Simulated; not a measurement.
Here is a calculation.

input.yaml

```yaml
crystal:
  lattice:
    - [3.62212054, 0.0, 0.0]
    - [0.0, 3.62212054, 0.0]
    - [0.0, 0.0, 3.62212054]
  atoms:
    - { symbol: Ta, position: [0.0, 0.0, 0.0] }
    - { symbol: Tl, position: [0.5, 0.5, 0.5] }
hamiltonian:
  xc: pbe
  pseudopotentials: { kind: paw }
kpoints:
  mp_grid: { grid: [7, 7, 7] }
scf:
  occupations: { method: fermi_dirac, width: 0.05 }
output:
  forces: true
  stress: true
  eigenvalues: true
relax:
  f_tol: 0.01
  max_steps: 40
  cell: { stress_tol: 0.05, p_target: 5.0 }
```

Potentials or basis: built-in PAW.

Run with:

```bash
$ dft run input.yaml --threads 2 --pin off --max-ram 5632MiB --backend cpu --events-out ev --progress --plain --runs-dir out
```

Problem. What does it give for the relaxed volume?

Solution. 19.59 Å³/atom.

Problem. What does it give for the band gap on the k mesh?

Solution. None (metal or under the smearing width).

Problem. What does it give for the relaxed cell?

Solution. a = 3.396 Å, b = 3.396 Å, c = 3.396 Å, α = 90.00°, β = 90.00°, γ = 90.00°.

Final structure:
```
CELL_PARAMETERS angstrom
3.39629 0.00000 0.00000
0.00000 3.39629 0.00000
0.00000 0.00000 3.39629
ATOMIC_POSITIONS crystal
Ta 0.00000 0.00000 0.00000
Tl 0.50000 0.50000 0.50000
```

Caveat: the volume moved by over 15 %. The run has no spin-orbit coupling, so splittings on Ta, Tl are missing.

Time and hardware: the PBE cell relaxation behind this (2 atoms in its input) took 4 s on 2 threads of Arm Neoverse V1, with a peak memory of 0.31 GiB. The host was shared with other jobs. The program was a development build.
